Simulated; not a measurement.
# ScCl2F: an energy map over bond length F1–Sc2 and bond length Sc2–Cl4

How does the energy of Cl₂FSc, SMILES [F][Sc]([Cl])[Cl] change over two coordinates at once? A grid of runs gives the map.

The runs use an electronic-structure code; RKS BHLYP-D4/def2-TZVP.

## Step 1: Starting geometry

SMILES `[F][Sc]([Cl])[Cl]`, 4 atoms, charge 0, spin multiplicity 1.

Atoms are counted from 1 here; the program's logs count them from 0.

Bond lengths: F1–Sc2 1.809 Å, Sc2–Cl3 2.284 Å, Sc2–Cl4 2.284 Å. Angles: F1–Sc2–Cl3 118.4°, F1–Sc2–Cl4 118.4°, Cl3–Sc2–Cl4 123.2°.

Geometry (Å):

```
F     0.47702    1.12172    1.44538
Sc    0.03322    0.03804    0.06688
Cl    0.99577   -2.03070   -0.04365
Cl   -1.45051    0.81064   -1.48890
```

## Step 2: Geometry optimisation

input.yaml reads:

```yaml
crystal:
  periodic: [false, false, false]
  atoms:
    - { symbol: F, position_ang: [0.477018, 1.121722, 1.445375] }
    - { symbol: Sc, position_ang: [0.033223, 0.038042, 0.066877] }
    - { symbol: Cl, position_ang: [0.995769, -2.030701, -0.043649] }
    - { symbol: Cl, position_ang: [-1.45051, 0.810637, -1.488903] }
basis:
  gaussian: { orbitals: def2-TZVP }
hamiltonian:
  xc: { name: BHLYP }
  dispersion: d4
output:
  forces: true
relax:
  f_tol: 0.003
  max_steps: 120
```

On the command line:

```console
dft run input.yaml --threads 1 --pin off --max-ram 2560MiB --backend cpu --events-out ev --progress --plain --runs-dir out
```

What it wrote:

```text
Warning: RAYON_NUM_THREADS=1 ignored (pool sized by the plan → 1); use --threads N
The last accepted step is kept in <dir> (removed where the run ends without a failure and the disk answers)
Engine: dft, x86_64-unknown-linux-gnu
Functional definition: BHLYP
  parameter a = 0.5
  exchange = (1 - a)*b88_x + a*exact_x
  correlation = lyp_c
1177 factors; integrals over basis functions are off by at most 2.3e-4 eV
mean field evaluation 1: about -48466.0208 eV, gradient 4.5e1 eV
mean field evaluation 2: about -48458.4789 eV, gradient 8.6e1 eV
mean field evaluation 4: about -48469.7456 eV, gradient 1.8e0 eV
mean field evaluation 8: about -48469.7868 eV, gradient 1.6e-1 eV
mean field evaluation 16: about -48469.7869 eV, gradient 5.7e-5 eV
mean field -48469.78692573 eV, -1781.2318155189 hartree, gradient 5.7e-5 eV, S^2 0.000000; 0 other end points of the search recorded, 0 dependent functions left out
the calculation of the forces begins
reference -48469.78710713 eV, -1781.2318221852 hartree; 32, 32 occupied and 118, 118 virtual orbitals, 1177 factors
relax step   1: F+E_penalty+E_count = -48469.93121591 eV  Δ(F+E_penalty+E_count) = +0.000e0 eV  max|allowed force component| = 1.406e-1 eV/Å  Δτ_max = 0.0000 Å  (29 SCF iters, accepted)
these checks for a lower state are left out or cut short: starts, cluster_reference, orbital_swaps, neighbouring_geometries, increment
1177 factors; integrals over basis functions are off by at most 2.3e-4 eV
mean field -48469.78852939 eV, -1781.2318744522 hartree, gradient 1.6e-5 eV, S^2 0.000000; 0 other end points of the search recorded, 0 dependent functions left out
the calculation of the forces begins
reference -48469.78871108 eV, -1781.2318811295 hartree; 32, 32 occupied and 118, 118 virtual orbitals, 1177 factors
relax step   2: F+E_penalty+E_count = -48469.93251751 eV  Δ(F+E_penalty+E_count) = -1.302e-3 eV  max|allowed force component| = 5.086e-2 eV/Å  Δτ_max = 0.0103 Å  (27 SCF iters, accepted)
these checks for a lower state are left out or cut short: starts, cluster_reference, orbital_swaps, neighbouring_geometries, increment
1177 factors; integrals over basis functions are off by at most 2.3e-4 eV
mean field -48469.78860009 eV, -1781.2318770506 hartree, gradient 2.2e-5 eV, S^2 0.000000; 0 other end points of the search recorded, 0 dependent functions left out
the calculation of the forces begins
reference -48469.78878184 eV, -1781.2318837297 hartree; 32, 32 occupied and 118, 118 virtual orbitals, 1177 factors
relax step   3: F+E_penalty+E_count = -48469.93270502 eV  Δ(F+E_penalty+E_count) = -1.875e-4 eV  max|allowed force component| = 1.516e-2 eV/Å  Δτ_max = 0.0065 Å  (28 SCF iters, accepted)
these checks for a lower state are left out or cut short: starts, cluster_reference, orbital_swaps, neighbouring_geometries, increment
1177 factors; integrals over basis functions are off by at most 2.3e-4 eV
mean field evaluation 32: about -48469.7886 eV, gradient 4.9e-4 eV
mean field -48469.78858560 eV, -1781.2318765181 hartree, gradient 1.3e-5 eV, S^2 0.000000; 0 other end points of the search recorded, 0 dependent functions left out
the calculation of the forces begins
reference -48469.78876735 eV, -1781.2318831972 hartree; 32, 32 occupied and 118, 118 virtual orbitals, 1177 factors
relax step   4: F+E_penalty+E_count = -48469.93271260 eV  Δ(F+E_penalty+E_count) = -7.588e-6 eV  max|allowed force component| = 4.619e-3 eV/Å  Δτ_max = 0.0035 Å  (28 SCF iters, accepted)
these checks for a lower state are left out or cut short: starts, cluster_reference, orbital_swaps, neighbouring_geometries, increment
1177 factors; integrals over basis functions are off by at most 2.3e-4 eV
mean field -48469.78856523 eV, -1781.2318757697 hartree, gradient 1.6e-5 eV, S^2 0.000000; 0 other end points of the search recorded, 0 dependent functions left out
the calculation of the forces begins
reference -48469.78874699 eV, -1781.2318824490 hartree; 32, 32 occupied and 118, 118 virtual orbitals, 1177 factors
relax step   5: F+E_penalty+E_count = -48469.93271940 eV  Δ(F+E_penalty+E_count) = -6.795e-6 eV  max|allowed force component| = 1.836e-4 eV/Å  Δτ_max = 0.0021 Å  (28 SCF iters, accepted)
1177 factors; integrals over basis functions are off by at most 2.3e-4 eV
mean field -48469.78856523 eV, -1781.2318757697 hartree, gradient 1.6e-5 eV, S^2 0.000000; 1 other end points of the search recorded, 0 dependent functions left out
the calculation of the forces begins
reference -48469.78874699 eV, -1781.2318824490 hartree; 32, 32 occupied and 118, 118 virtual orbitals, 1177 factors
Total energy: -48469.93290115 eV, -1781.2371800169 hartree
Atom 0 at     0.479968     1.131056     1.459074 Å, force     0.000103     0.000103     0.000074 eV/Å
Atom 1 at     0.038603     0.045429     0.072022 Å, force    -0.000184    -0.000098     0.000052 eV/Å
Atom 2 at     0.987349    -2.034066    -0.055548 Å, force    -0.000023     0.000075    -0.000097 eV/Å
Atom 3 at    -1.450420     0.797281    -1.495848 Å, force     0.000103    -0.000081    -0.000029 eV/Å
Dipole moment:     0.018320     0.044451     0.056392 e Å
```

It took 50 s on 1 thread of Intel Xeon Platinum 8124M at 3.00GHz (Skylake/Cascade Lake), shared host; peak memory 0.35 GiB.

Step by step:

| step | energy from step 1 (eV) | largest force component (eV/Å) |
| --- | --- | --- |
| 1 | 0.0000 | 0.1406 |
| 2 | -0.0013 | 0.0509 |
| 3 | -0.0015 | 0.0152 |
| 4 | -0.0015 | 0.0046 |
| 5 | -0.0015 | 0.0002 |

Bonds that changed most:

| bond | before (Å) | after (Å) | change (Å) |
| --- | --- | --- | --- |
| F1–Sc2 | 1.809 | 1.816 | +0.007 |
| Sc2–Cl3 | 2.284 | 2.289 | +0.005 |
| Sc2–Cl4 | 2.284 | 2.289 | +0.005 |

## Step 3: Plan of the scan

The axes are (1) bond length F1–Sc2: 7 values from 1.525 to 2.361 Å; (2) bond length Sc2–Cl4: 7 values from 2.015 to 2.862 Å.

Nothing else is relaxed (all other coordinates rigid). Energies count from the relaxed molecule at the same level.

Of the runs on the grid, 3 are shown in the steps below; the others differ only in the two coordinates.

## Step 4: Point bond length F1–Sc2 = 1.804 Å, bond length Sc2–Cl4 = 2.297 Å

input.yaml reads:

```yaml
crystal:
  periodic: [false, false, false]
  atoms:
    - { symbol: F, position_ang: [0.479968, 1.131056, 1.459074] }
    - { symbol: Sc, position_ang: [0.041483, 0.052512, 0.081072] }
    - { symbol: Cl, position_ang: [0.990229, -2.026983, -0.046498] }
    - { symbol: Cl, position_ang: [-1.452578, 0.806908, -1.492103] }
basis:
  gaussian: { orbitals: def2-TZVP }
hamiltonian:
  xc: { name: BHLYP }
  dispersion: d4
output:
  forces: true
```

On the command line:

```console
dft run input.yaml --threads 1 --pin off --max-ram 2560MiB --backend cpu --events-out ev --progress --plain --runs-dir out
```

What it wrote:

```text
Warning: RAYON_NUM_THREADS=1 ignored (pool sized by the plan → 1); use --threads N
[... 5 set-up lines as earlier in the session ...]
1074 factors; integrals over basis functions are off by at most 5.8e-4 eV
mean field evaluation 1: about -48465.9438 eV, gradient 4.5e1 eV
mean field evaluation 2: about -48458.3536 eV, gradient 8.7e1 eV
mean field evaluation 4: about -48469.6913 eV, gradient 1.8e0 eV
mean field evaluation 8: about -48469.7863 eV, gradient 2.2e-1 eV
mean field evaluation 16: about -48469.7864 eV, gradient 1.8e-4 eV
mean field -48469.78641257 eV, -1781.2317966608 hartree, gradient 1.4e-5 eV, S^2 0.000000; 0 other end points of the search recorded, 0 dependent functions left out
the calculation of the forces begins
reference -48469.78659419 eV, -1781.2318033350 hartree; 32, 32 occupied and 118, 118 virtual orbitals, 1074 factors
Total energy: -48469.93074412 eV, -1781.2371007472 hartree
Atom 0 at     0.479968     1.131056     1.459074 Å, force     0.075735     0.180765     0.233975 eV/Å
Atom 1 at     0.041483     0.052512     0.081072 Å, force    -0.141943    -0.147599    -0.303641 eV/Å
Atom 2 at     0.990229    -2.026983    -0.046498 Å, force     0.006902    -0.006855     0.004780 eV/Å
Atom 3 at    -1.452578     0.806908    -1.492103 Å, force     0.059305    -0.026312     0.064886 eV/Å
Dipole moment:     0.029011     0.051086     0.076130 e Å
```

Run time: 7.7 s. Hardware: 1 thread of Intel Xeon Platinum 8124M at 3.00GHz (Skylake/Cascade Lake), shared host; peak memory 0.31 GiB.

On the map this point reads 0.21 kJ/mol.

## Step 5: Grid point bond length F1–Sc2 = 1.525 Å, bond length Sc2–Cl4 = 2.579 Å

input.yaml reads:

```yaml
crystal:
  periodic: [false, false, false]
  atoms:
    - { symbol: F, position_ang: [0.479968, 1.131056, 1.459074] }
    - { symbol: Sc, position_ang: [0.109297, 0.219316, 0.294189] }
    - { symbol: Cl, position_ang: [1.058043, -1.860179, 0.166619] }
    - { symbol: Cl, position_ang: [-1.568187, 1.066328, -1.472123] }
basis:
  gaussian: { orbitals: def2-TZVP }
hamiltonian:
  xc: { name: BHLYP }
  dispersion: d4
output:
  forces: true
```

On the command line:

```console
dft run input.yaml --threads 1 --pin off --max-ram 2560MiB --backend cpu --events-out ev --progress --plain --runs-dir out
```

What it wrote:

```text
Warning: RAYON_NUM_THREADS=1 ignored (pool sized by the plan → 1); use --threads N
[... 5 set-up lines as earlier in the session ...]
1067 factors; integrals over basis functions are off by at most 5.3e-4 eV
mean field evaluation 1: about -48464.0542 eV, gradient 4.6e1 eV
mean field evaluation 2: about -48460.2235 eV, gradient 7.1e1 eV
mean field evaluation 4: about -48467.5846 eV, gradient 1.5e0 eV
mean field evaluation 8: about -48467.6864 eV, gradient 2.2e-1 eV
mean field evaluation 16: about -48467.6865 eV, gradient 2.2e-4 eV
mean field -48467.68652691 eV, -1781.1546272859 hartree, gradient 1.2e-5 eV, S^2 0.000000; 0 other end points of the search recorded, 0 dependent functions left out
the calculation of the forces begins
reference -48467.68670848 eV, -1781.1546339586 hartree; 32, 32 occupied and 118, 118 virtual orbitals, 1067 factors
Total energy: -48467.82837729 eV, -1781.1598401914 hartree
Atom 0 at     0.479968     1.131056     1.459074 Å, force     3.768307     9.042636    11.682942 eV/Å
Atom 1 at     0.109297     0.219316     0.294189 Å, force    -5.265238    -8.309539   -13.275114 eV/Å
Atom 2 at     1.058043    -1.860179     0.166619 Å, force     0.210393    -0.187982     0.163997 eV/Å
Atom 3 at    -1.568187     1.066328    -1.472123 Å, force     1.286538    -0.545115     1.428175 eV/Å
Dipole moment:     0.360126     0.192465     0.642245 e Å
```

It took 7.6 s on 1 thread of Intel Xeon Platinum 8124M at 3.00GHz (Skylake/Cascade Lake), shared host; peak memory 0.31 GiB.

That is 203 kJ/mol from the zero.

## Step 6: Point bond length F1–Sc2 = 1.943 Å, bond length Sc2–Cl4 = 2.297 Å

input.yaml reads:

```yaml
crystal:
  periodic: [false, false, false]
  atoms:
    - { symbol: F, position_ang: [0.479968, 1.131056, 1.459074] }
    - { symbol: Sc, position_ang: [0.007697, -0.030591, -0.025105] }
    - { symbol: Cl, position_ang: [0.956443, -2.110085, -0.152674] }
    - { symbol: Cl, position_ang: [-1.486363, 0.723805, -1.598279] }
basis:
  gaussian: { orbitals: def2-TZVP }
hamiltonian:
  xc: { name: BHLYP }
  dispersion: d4
output:
  forces: true
```

On the command line:

```console
dft run input.yaml --threads 1 --pin off --max-ram 2560MiB --backend cpu --events-out ev --progress --plain --runs-dir out
```

What it wrote:

```text
Warning: RAYON_NUM_THREADS=1 ignored (pool sized by the plan → 1); use --threads N
[... 5 set-up lines as earlier in the session ...]
1072 factors; integrals over basis functions are off by at most 7.0e-4 eV
mean field evaluation 1: about -48465.5189 eV, gradient 4.6e1 eV
mean field evaluation 2: about -48453.6350 eV, gradient 1.0e2 eV
mean field evaluation 4: about -48469.5221 eV, gradient 2.3e0 eV
mean field evaluation 8: about -48469.6180 eV, gradient 3.9e-1 eV
mean field evaluation 16: about -48469.6184 eV, gradient 1.3e-4 eV
mean field -48469.61836513 eV, -1781.2256210311 hartree, gradient 4.0e-5 eV, S^2 0.000000; 0 other end points of the search recorded, 0 dependent functions left out
the calculation of the forces begins
reference -48469.61854951 eV, -1781.2256278070 hartree; 32, 32 occupied and 118, 118 virtual orbitals, 1072 factors
Total energy: -48469.76025326 eV, -1781.2308353238 hartree
Atom 0 at     0.479968     1.131056     1.459074 Å, force    -0.589745    -1.455397    -1.856907 eV/Å
Atom 1 at     0.007697    -0.030591    -0.025105 Å, force     0.500320     1.427701     1.711760 eV/Å
Atom 2 at     0.956443    -2.110085    -0.152674 Å, force    -0.093494     0.153946    -0.023458 eV/Å
Atom 3 at    -1.486363     0.723805    -1.598279 Å, force     0.182919    -0.126250     0.168605 eV/Å
Dipole moment:    -0.019802    -0.069173    -0.077382 e Å
```

Wall time 7.7 s (1 thread of Intel Xeon Platinum 8124M at 3.00GHz (Skylake/Cascade Lake), shared host); peak memory 0.31 GiB.

That is 17 kJ/mol from the zero.

## Step 7: All points together

49 points were computed. Energies in kJ/mol, from the relaxed molecule at the same level:

```
bond length Sc2–Cl4 (Å) ↓, bond length F1–Sc2 (Å) →  1.525  1.665  1.804  1.943  2.082  2.221  2.361
                                              2.862    268    140    112    136    185    244    305
                                              2.720    233    104     74     97    144    202    262
                                              2.579    203     71     40     60    106    163    222
                                              2.438    181     46     12     31     75    130    188
                                              2.297    175     37      0     17     59    112    168
                                              2.156    197     55     15     29     69    120    175
                                              2.015    266    120     77     87    125    174    226
```

On the same grid, dipole moment (D):

| bond length Sc2–Cl4 (Å) ↓, bond length F1–Sc2 (Å) → | 1.525 | 1.665 | 1.804 | 1.943 | 2.082 | 2.221 | 2.361 |
| --- | --- | --- | --- | --- | --- | --- | --- |
| 2.862 | 4.97 | 4.14 | 3.53 | 3.16 | 3.05 | 3.18 | 3.51 |
| 2.720 | 4.29 | 3.39 | 2.74 | 2.37 | 2.36 | 2.64 | 3.12 |
| 2.579 | 3.66 | 2.67 | 1.94 | 1.59 | 1.74 | 2.25 | 2.90 |
| 2.438 | 3.09 | 2.01 | 1.14 | 0.84 | 1.35 | 2.10 | 2.89 |
| 2.297 | 2.65 | 1.50 | 0.46 | 0.51 | 1.42 | 2.28 | 3.11 |
| 2.156 | 2.41 | 1.36 | 0.75 | 1.14 | 1.92 | 2.74 | 3.54 |
| 2.015 | 2.45 | 1.72 | 1.57 | 1.98 | 2.64 | 3.38 | 4.13 |

On the same grid, largest force on an atom (eV/Å):

```
bond length Sc2–Cl4 (Å) ↓, bond length F1–Sc2 (Å) →  1.525  1.665  1.804  1.943  2.082  2.221  2.361
                                              2.862   16.6    7.0    2.8    3.0    4.1    4.5    4.5
                                              2.720   16.6    7.0    2.7    2.8    4.0    4.4    4.4
                                              2.579   16.5    6.8    2.3    2.7    3.9    4.4    4.4
                                              2.438   16.2    6.4    1.6    2.6    3.8    4.3    4.3
                                              2.297   15.7    5.7    0.4    2.4    3.7    4.1    4.2
                                              2.156   16.0    6.0    2.5    4.0    5.1    5.4    5.4
                                              2.015   16.4    7.2    6.9    8.1    8.9    9.1    9.1
```

## Step 8: What came out

| quantity | value |
| --- | --- |
| lowest point | bond length F1–Sc2 = 1.804 Å, bond length Sc2–Cl4 = 2.297 Å, 0.21 kJ/mol |
| highest computed point | bond length F1–Sc2 = 2.361 Å, bond length Sc2–Cl4 = 2.862 Å, 305 kJ/mol above the lowest |
| dipole moment (D) | 0.46 at bond length F1–Sc2 = 1.804 Å, bond length Sc2–Cl4 = 2.297 Å to 4.97 at bond length F1–Sc2 = 1.525 Å, bond length Sc2–Cl4 = 2.862 Å; 0.46 at the lowest point |
| largest force on an atom (eV/Å) | 0.4 at bond length F1–Sc2 = 1.804 Å, bond length Sc2–Cl4 = 2.297 Å to 16.6 at bond length F1–Sc2 = 1.525 Å, bond length Sc2–Cl4 = 2.720 Å; 0.4 at the lowest point |
| time for the whole task | 7.5 min on 1 thread, shared host |

The lowest computed point is at bond length F1–Sc2 = 1.804 Å, bond length Sc2–Cl4 = 2.297 Å, 0.21 kJ/mol from the relaxed molecule at the same level. No other kind of well shows on this grid. The highest computed point, bond length F1–Sc2 = 2.361 Å, bond length Sc2–Cl4 = 2.862 Å, lies 305 kJ/mol above the lowest. Round the minimum the two coordinates are nearly uncoupled.
